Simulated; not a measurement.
**A workflow on C16H21B (SMILES C=C(C)[C@]12C[C@](B3/C=C\C=C/[C@H](C)/C=C\3)(C1)C2)**

We compute a single-point energy (singlet C16H21B, CCSD(T)/STO-3G), then the energy (doublet C16H20B, UCCSD(T)/STO-3G), then a single-point energy (doublet C16H20B, UCCSD(T)/STO-3G) of C16H21B and its partners. 

The calculation is run with an electronic-structure code.

## Step 1: The system as given

The species is C16H21B (38 atoms), typed as a singlet with charge 0. SMILES: `C=C(C)[C@]12C[C@](B3/C=C\C=C/[C@H](C)/C=C\3)(C1)C2`. 

Some bond lengths: C1–C2 1.325 Å, C2–C3 1.499 Å, C2–C4 1.482 Å, C4–C5 1.536 Å, C5–C6 1.559 Å, C6–B7 1.573 Å, B7–C8 1.543 Å, C8–C9 1.352 Å, C9–C10 1.440 Å, C10–C11 1.337 Å, C11–C12 1.495 Å, C12–C13 1.524 Å, C12–C14 1.500 Å, B7–C15 1.544 Å, C14–C15 1.337 Å, C4–C16 1.541 Å. Some angles: C1–C2–C3 123.2°, C1–C2–C4 121.7°, C3–C2–C4 115.2°, C2–C4–C5 127.8°, C2–C4–C16 127.1°, C2–C4–C17 127.0°, C5–C4–C16 87.1°, C5–C4–C17 87.2°, C16–C4–C17 87.0°, C4–C5–C6 75.2°.

## Step 2: A single-point energy at CCSD(T)/STO-3G (run 1)

run.yaml reads:

```yaml
crystal:
  periodic: [false, false, false]
  atoms:
    - {symbol: C, position_ang: [-4.711680, 1.110210, 1.119660]}
    - {symbol: C, position_ang: [-4.180470, 0.389820, 0.143100]}
    - {symbol: C, position_ang: [-4.995290, -0.249510, -0.940570]}
    - {symbol: C, position_ang: [-2.719050, 0.162210, 0.050360]}
    - {symbol: C, position_ang: [-1.630680, 0.626130, 1.029550]}
    - {symbol: C, position_ang: [-0.860240, -0.137100, -0.089750]}
    - {symbol: B, position_ang: [0.698870, -0.344350, -0.130220]}
    - {symbol: C, position_ang: [1.245310, -1.484830, 0.753850]}
    - {symbol: C, position_ang: [2.401020, -2.184720, 0.694590]}
    - {symbol: C, position_ang: [3.594160, -1.921060, -0.066810]}
    - {symbol: C, position_ang: [4.170890, -0.733200, -0.278750]}
    - {symbol: C, position_ang: [3.630040, 0.569390, 0.217500]}
    - {symbol: C, position_ang: [4.729670, 1.578290, 0.526610]}
    - {symbol: C, position_ang: [2.759740, 0.988800, -0.930020]}
    - {symbol: C, position_ang: [1.497920, 0.574320, -1.079440]}
    - {symbol: C, position_ang: [-1.991250, -1.195880, 0.006480]}
    - {symbol: C, position_ang: [-1.779530, 0.610900, -1.087770]}
    - {symbol: H, position_ang: [-4.102390, 1.557220, 1.886520]}
    - {symbol: H, position_ang: [-5.773080, 1.280820, 1.189730]}
    - {symbol: H, position_ang: [-4.672850, 0.115380, -1.915180]}
    - {symbol: H, position_ang: [-4.853520, -1.329820, -0.925940]}
    - {symbol: H, position_ang: [-6.052490, -0.031260, -0.814410]}
    - {symbol: H, position_ang: [-1.445360, 1.696720, 1.093350]}
    - {symbol: H, position_ang: [-1.628950, 0.170760, 2.018030]}
    - {symbol: H, position_ang: [0.515210, -1.912810, 1.437540]}
    - {symbol: H, position_ang: [2.463750, -3.109960, 1.264280]}
    - {symbol: H, position_ang: [4.112270, -2.807350, -0.416610]}
    - {symbol: H, position_ang: [5.087440, -0.679860, -0.851590]}
    - {symbol: H, position_ang: [3.010890, 0.393770, 1.101200]}
    - {symbol: H, position_ang: [5.346850, 1.757990, -0.351910]}
    - {symbol: H, position_ang: [5.368280, 1.208960, 1.326180]}
    - {symbol: H, position_ang: [4.294420, 2.524070, 0.841760]}
    - {symbol: H, position_ang: [3.238190, 1.626750, -1.664690]}
    - {symbol: H, position_ang: [0.965410, 0.965110, -1.941130]}
    - {symbol: H, position_ang: [-2.036670, -1.797320, 0.912650]}
    - {symbol: H, position_ang: [-2.145300, -1.814100, -0.876340]}
    - {symbol: H, position_ang: [-1.627850, 1.683810, -1.192120]}
    - {symbol: H, position_ang: [-1.923730, 0.141670, -2.059690]}
basis:
  gaussian:
    orbitals: STO-3G
magnetization:
  spin_polarized: false
correlation:
  method: ccsd_t
scf:
  omitted_lower_state_checks: [cluster_reference]
```

Run with:

```console
$ dft run run.yaml --threads 8 --pin off --max-ram 17400MiB --events-out events.jsonl --progress --plain --runs-dir runs
```

What it wrote:

```text
Warning: RAYON_NUM_THREADS=8 ignored (pool sized by the plan → 8); use --threads N
Functional definition: HF
  name "HF"
  exchange = exact_x
  correlation = 0
these checks for a lower state are left out or cut short: cluster_reference
1507 factors; integrals over basis functions are off by at most 7.6e-5 eV
mean field evaluation 1: about -17272.9795 eV, gradient 3.0e1 eV
mean field evaluation 2: about -17273.9596 eV, gradient 3.0e1 eV
mean field evaluation 4: about -17277.6615 eV, gradient 4.4e0 eV
mean field evaluation 8: about -17277.7314 eV, gradient 4.9e-5 eV
mean field -17277.72872891 eV, -634.9448195224 hartree, gradient 1.7e-6 eV, S^2 0.000000; 0 other end points of the search recorded, 0 dependent functions left out; unrestricted orbitals would lower it
17 core orbitals not correlated: weight in the atoms' cores, before any rotation towards them, 1.000 or more for the frozen orbitals, at most 0.000 for the correlated occupied ones
reference -17277.72872891 eV, -634.9448195224 hartree; 44, 44 occupied and 45, 45 virtual orbitals, 1507 factors
second order -25.09042721 eV of doubles, -0.00000000 eV of singles
cycle   1  -29.09601255 eV  change    -4.0e0 eV  update   1.6e-1
cycle   2  -30.97837564 eV  change    -1.9e0 eV  update   6.5e-2
cycle   3  -31.27694663 eV  change   -3.0e-1 eV  update   2.1e-2
cycle   4  -31.32213088 eV  change   -4.5e-2 eV  update   8.8e-3
cycle   5  -31.32087231 eV  change    1.3e-3 eV  update   2.7e-3
cycle   6  -31.31778824 eV  change    3.1e-3 eV  update   1.3e-3
cycle   7  -31.31803905 eV  change   -2.5e-4 eV  update   5.2e-4
cycle   8  -31.31849839 eV  change   -4.6e-4 eV  update   1.6e-4
cycle   9  -31.31852701 eV  change   -2.9e-5 eV  update   6.8e-5
perturbative correction -0.42452346 eV, -0.0156009494 hartree
Total energy: -17309.47177939 eV, -636.1113551111 hartree
Checks for a lower state left out: cluster_reference
```

Run time: 4.8 s. Hardware: 8 threads of Intel Xeon 6975P-C (Granite Rapids), shared host; peak memory 0.72 GiB.

## Step 3: C16H20B: the energy at UCCSD(T)/STO-3G (run 2)

input.yaml reads:

```yaml
crystal:
  periodic: [false, false, false]
  atoms:
    - {symbol: C, position_ang: [-4.711680, 1.110210, 1.119660]}
    - {symbol: C, position_ang: [-4.180470, 0.389820, 0.143100]}
    - {symbol: C, position_ang: [-4.995290, -0.249510, -0.940570]}
    - {symbol: C, position_ang: [-2.719050, 0.162210, 0.050360]}
    - {symbol: C, position_ang: [-1.630680, 0.626130, 1.029550]}
    - {symbol: C, position_ang: [-0.860240, -0.137100, -0.089750]}
    - {symbol: B, position_ang: [0.698870, -0.344350, -0.130220]}
    - {symbol: C, position_ang: [1.245310, -1.484830, 0.753850]}
    - {symbol: C, position_ang: [2.401020, -2.184720, 0.694590]}
    - {symbol: C, position_ang: [3.594160, -1.921060, -0.066810]}
    - {symbol: C, position_ang: [4.170890, -0.733200, -0.278750]}
    - {symbol: C, position_ang: [3.630040, 0.569390, 0.217500]}
    - {symbol: C, position_ang: [4.729670, 1.578290, 0.526610]}
    - {symbol: C, position_ang: [2.759740, 0.988800, -0.930020]}
    - {symbol: C, position_ang: [1.497920, 0.574320, -1.079440]}
    - {symbol: C, position_ang: [-1.991250, -1.195880, 0.006480]}
    - {symbol: C, position_ang: [-1.779530, 0.610900, -1.087770]}
    - {symbol: H, position_ang: [-4.102390, 1.557220, 1.886520]}
    - {symbol: H, position_ang: [-5.773080, 1.280820, 1.189730]}
    - {symbol: H, position_ang: [-4.672850, 0.115380, -1.915180]}
    - {symbol: H, position_ang: [-4.853520, -1.329820, -0.925940]}
    - {symbol: H, position_ang: [-6.052490, -0.031260, -0.814410]}
    - {symbol: H, position_ang: [-1.445360, 1.696720, 1.093350]}
    - {symbol: H, position_ang: [-1.628950, 0.170760, 2.018030]}
    - {symbol: H, position_ang: [0.515210, -1.912810, 1.437540]}
    - {symbol: H, position_ang: [2.463750, -3.109960, 1.264280]}
    - {symbol: H, position_ang: [4.112270, -2.807350, -0.416610]}
    - {symbol: H, position_ang: [5.087440, -0.679860, -0.851590]}
    - {symbol: H, position_ang: [3.010890, 0.393770, 1.101200]}
    - {symbol: H, position_ang: [5.346850, 1.757990, -0.351910]}
    - {symbol: H, position_ang: [5.368280, 1.208960, 1.326180]}
    - {symbol: H, position_ang: [4.294420, 2.524070, 0.841760]}
    - {symbol: H, position_ang: [0.965410, 0.965110, -1.941130]}
    - {symbol: H, position_ang: [-2.036670, -1.797320, 0.912650]}
    - {symbol: H, position_ang: [-2.145300, -1.814100, -0.876340]}
    - {symbol: H, position_ang: [-1.627850, 1.683810, -1.192120]}
    - {symbol: H, position_ang: [-1.923730, 0.141670, -2.059690]}
basis:
  gaussian: {orbitals: STO-3G}
magnetization: {spin_polarized: true, initial_magnetization: 1}
correlation: {method: ccsd_t}
scf: {omitted_lower_state_checks: [cluster_reference]}
```

Run with:

```console
$ dft run input.yaml --threads 8 --pin off --max-ram 17400MiB --events-out events.jsonl --progress --plain --runs-dir runs
```

What it wrote:

```text
Warning: RAYON_NUM_THREADS=8 ignored (pool sized by the plan → 8); use --threads N
[... 4 set-up lines as earlier in the session ...]
these checks for a lower state are left out or cut short: cluster_reference
1491 factors; integrals over basis functions are off by at most 7.7e-5 eV
mean field evaluation 1: about -17254.2409 eV, gradient 2.2e1 eV
mean field evaluation 2: about -17255.2062 eV, gradient 2.1e1 eV
mean field evaluation 4: about -17259.9320 eV, gradient 3.0e0 eV
mean field evaluation 8: about -17260.1596 eV, gradient 1.1e0 eV
mean field evaluation 16: about -17260.8900 eV, gradient 1.3e-3 eV
mean field evaluation 32: about -17260.6982 eV, gradient 3.9e-1 eV
mean field evaluation 64: about -17260.7626 eV, gradient 9.8e-1 eV
mean field -17260.89020322 eV, -634.3260151167 hartree, gradient 2.5e-6 eV, S^2 2.069250; 2 other end points of the search recorded, 0 dependent functions left out
17 core orbitals not correlated: weight in the atoms' cores, before any rotation towards them, 1.000 or more for the frozen orbitals, at most 0.000 for the correlated occupied ones
reference -17260.89020322 eV, -634.3260151167 hartree; 44, 43 occupied and 44, 45 virtual orbitals, 1491 factors
second order -21.95578169 eV of doubles, -0.00000000 eV of singles
cycle   1  -26.05298870 eV  change    -4.1e0 eV  update   1.9e-1
cycle   2  -28.65391056 eV  change    -2.6e0 eV  update   1.2e-1
cycle   3  -29.54359253 eV  change   -8.9e-1 eV  update   7.2e-2
cycle   4  -29.85575924 eV  change   -3.1e-1 eV  update   4.1e-2
cycle   5  -29.91245974 eV  change   -5.7e-2 eV  update   1.8e-2
cycle   6  -29.93045910 eV  change   -1.8e-2 eV  update   8.3e-3
cycle   7  -29.94527969 eV  change   -1.5e-2 eV  update   4.6e-3
cycle   8  -29.95542384 eV  change   -1.0e-2 eV  update   2.4e-3
cycle   9  -29.95697857 eV  change   -1.6e-3 eV  update   1.0e-3
cycle  10  -29.95760323 eV  change   -6.2e-4 eV  update   4.8e-4
cycle  11  -29.95808618 eV  change   -4.8e-4 eV  update   2.8e-4
cycle  12  -29.95786569 eV  change    2.2e-4 eV  update   1.6e-4
cycle  13  -29.95792090 eV  change   -5.5e-5 eV  update   9.8e-5
perturbative correction -0.48234734 eV, -0.0177259380 hartree
Total energy: -17291.33047146 eV, -635.4446743416 hartree
Checks for a lower state left out: cluster_reference
```

It took 24 s on 8 threads of Intel Xeon 6975P-C (Granite Rapids), shared host; peak memory 1.8 GiB.

## Step 4: C16H20B among ghost functions: a single-point energy at UCCSD(T)/STO-3G (with ghost functions) (run 3)

in.yaml reads:

```yaml
crystal:
  periodic: [false, false, false]
  atoms:
    - {symbol: C, position_ang: [-4.711680, 1.110210, 1.119660]}
    - {symbol: C, position_ang: [-4.180470, 0.389820, 0.143100]}
    - {symbol: C, position_ang: [-4.995290, -0.249510, -0.940570]}
    - {symbol: C, position_ang: [-2.719050, 0.162210, 0.050360]}
    - {symbol: C, position_ang: [-1.630680, 0.626130, 1.029550]}
    - {symbol: C, position_ang: [-0.860240, -0.137100, -0.089750]}
    - {symbol: B, position_ang: [0.698870, -0.344350, -0.130220]}
    - {symbol: C, position_ang: [1.245310, -1.484830, 0.753850]}
    - {symbol: C, position_ang: [2.401020, -2.184720, 0.694590]}
    - {symbol: C, position_ang: [3.594160, -1.921060, -0.066810]}
    - {symbol: C, position_ang: [4.170890, -0.733200, -0.278750]}
    - {symbol: C, position_ang: [3.630040, 0.569390, 0.217500]}
    - {symbol: C, position_ang: [4.729670, 1.578290, 0.526610]}
    - {symbol: C, position_ang: [2.759740, 0.988800, -0.930020]}
    - {symbol: C, position_ang: [1.497920, 0.574320, -1.079440]}
    - {symbol: C, position_ang: [-1.991250, -1.195880, 0.006480]}
    - {symbol: C, position_ang: [-1.779530, 0.610900, -1.087770]}
    - {symbol: H, position_ang: [-4.102390, 1.557220, 1.886520]}
    - {symbol: H, position_ang: [-5.773080, 1.280820, 1.189730]}
    - {symbol: H, position_ang: [-4.672850, 0.115380, -1.915180]}
    - {symbol: H, position_ang: [-4.853520, -1.329820, -0.925940]}
    - {symbol: H, position_ang: [-6.052490, -0.031260, -0.814410]}
    - {symbol: H, position_ang: [-1.445360, 1.696720, 1.093350]}
    - {symbol: H, position_ang: [-1.628950, 0.170760, 2.018030]}
    - {symbol: H, position_ang: [0.515210, -1.912810, 1.437540]}
    - {symbol: H, position_ang: [2.463750, -3.109960, 1.264280]}
    - {symbol: H, position_ang: [4.112270, -2.807350, -0.416610]}
    - {symbol: H, position_ang: [5.087440, -0.679860, -0.851590]}
    - {symbol: H, position_ang: [3.010890, 0.393770, 1.101200]}
    - {symbol: H, position_ang: [5.346850, 1.757990, -0.351910]}
    - {symbol: H, position_ang: [5.368280, 1.208960, 1.326180]}
    - {symbol: H, position_ang: [4.294420, 2.524070, 0.841760]}
    - {symbol: H, position_ang: [0.965410, 0.965110, -1.941130]}
    - {symbol: H, position_ang: [-2.036670, -1.797320, 0.912650]}
    - {symbol: H, position_ang: [-2.145300, -1.814100, -0.876340]}
    - {symbol: H, position_ang: [-1.627850, 1.683810, -1.192120]}
    - {symbol: H, position_ang: [-1.923730, 0.141670, -2.059690]}
basis:
  gaussian:
    orbitals: STO-3G
    ghost_atoms: [{symbol: H, position_ang: [3.238190, 1.626750, -1.664690]}]
correlation: {method: ccsd_t}
scf: {omitted_lower_state_checks: [cluster_reference]}
magnetization: {spin_polarized: true, initial_magnetization: 1}
```

Run with:

```console
$ dft run in.yaml --threads 8 --pin off --max-ram 17400MiB --events-out events.jsonl --progress --plain --runs-dir runs
```

What it wrote:

```text
Warning: RAYON_NUM_THREADS=8 ignored (pool sized by the plan → 8); use --threads N
[... 4 set-up lines as earlier in the session ...]
these checks for a lower state are left out or cut short: cluster_reference
1501 factors; integrals over basis functions are off by at most 1.7e-3 eV
mean field evaluation 1: about -17254.3614 eV, gradient 2.2e1 eV
mean field evaluation 2: about -17255.3221 eV, gradient 2.2e1 eV
mean field evaluation 4: about -17260.1079 eV, gradient 3.0e0 eV
mean field evaluation 8: about -17260.3227 eV, gradient 1.1e0 eV
mean field evaluation 16: about -17261.0565 eV, gradient 1.1e-3 eV
mean field evaluation 32: about -17260.8644 eV, gradient 3.9e-1 eV
mean field evaluation 64: about -17260.9292 eV, gradient 9.9e-1 eV
mean field -17261.05671841 eV, -634.3321344371 hartree, gradient 2.4e-6 eV, S^2 2.065230; 2 other end points of the search recorded, 0 dependent functions left out
17 core orbitals not correlated: weight in the atoms' cores, before any rotation towards them, 1.000 or more for the frozen orbitals, at most 0.000 for the correlated occupied ones
reference -17261.05671841 eV, -634.3321344371 hartree; 44, 43 occupied and 45, 46 virtual orbitals, 1501 factors
second order -22.03720642 eV of doubles, -0.00000000 eV of singles
cycle   1  -26.13711052 eV  change    -4.1e0 eV  update   1.9e-1
cycle   2  -28.74040755 eV  change    -2.6e0 eV  update   1.2e-1
cycle   3  -29.63449455 eV  change   -8.9e-1 eV  update   7.3e-2
cycle   4  -29.94964467 eV  change   -3.2e-1 eV  update   4.1e-2
cycle   5  -30.00468147 eV  change   -5.5e-2 eV  update   1.8e-2
cycle   6  -30.02237183 eV  change   -1.8e-2 eV  update   8.2e-3
cycle   7  -30.03661684 eV  change   -1.4e-2 eV  update   4.6e-3
cycle   8  -30.04622158 eV  change   -9.6e-3 eV  update   2.4e-3
cycle   9  -30.04772709 eV  change   -1.5e-3 eV  update   1.0e-3
cycle  10  -30.04831960 eV  change   -5.9e-4 eV  update   4.5e-4
cycle  11  -30.04875203 eV  change   -4.3e-4 eV  update   2.6e-4
cycle  12  -30.04852519 eV  change    2.3e-4 eV  update   1.4e-4
cycle  13  -30.04855767 eV  change   -3.2e-5 eV  update   8.5e-5
perturbative correction -0.48536817 eV, -0.0178369511 hartree
Total energy: -17291.59064425 eV, -635.4542355150 hartree
Checks for a lower state left out: cluster_reference
```

It took 24 s on 8 threads of Intel Xeon 6975P-C (Granite Rapids), shared host; peak memory 1.9 GiB.

## Step 5: Results

| quantity | value |
| --- | --- |
| run 1, CCSD(T)/STO-3G: total energy | -636.11136 Eh |
| run 1, CCSD(T)/STO-3G: correlation energy (17 core orbitals frozen) | -1166.5 mEh |
| run 1, CCSD(T)/STO-3G: (T) correction | -15.60 mEh |
| run 1, CCSD(T)/STO-3G: T1 diagnostic | 0.004 |
| C16H20B: total energy | -635.44467 Eh |
| C16H20B: correlation energy (17 core orbitals frozen) | -1118.7 mEh |
| C16H20B: (T) correction | -17.73 mEh |
| C16H20B: ⟨S²⟩ | 2.069 |
| C16H20B: T1 diagnostic | 0.045 |
| C16H20B among ghost functions: total energy | -635.45424 Eh |
| C16H20B among ghost functions: correlation energy (17 core orbitals frozen) | -1122.1 mEh |
| C16H20B among ghost functions: (T) correction | -17.84 mEh |
| C16H20B among ghost functions: ⟨S²⟩ | 2.065 |
| C16H20B among ghost functions: T1 diagnostic | 0.045 |

In words: The restricted solution (run 1, CCSD(T)/STO-3G) is unstable to spin breaking: an unrestricted one lies lower. The triples (run 1, CCSD(T)/STO-3G) make up 1.3 % of the correlation energy. ⟨S²⟩ (C16H20B) is 2.07 where a pure doublet has 0.75: the reference is spin-contaminated. The triples (C16H20B) make up 1.6 % of the correlation energy. ⟨S²⟩ (C16H20B among ghost functions) is 2.07 where a pure doublet has 0.75: the reference is spin-contaminated. The triples (C16H20B among ghost functions) make up 1.6 % of the correlation energy.
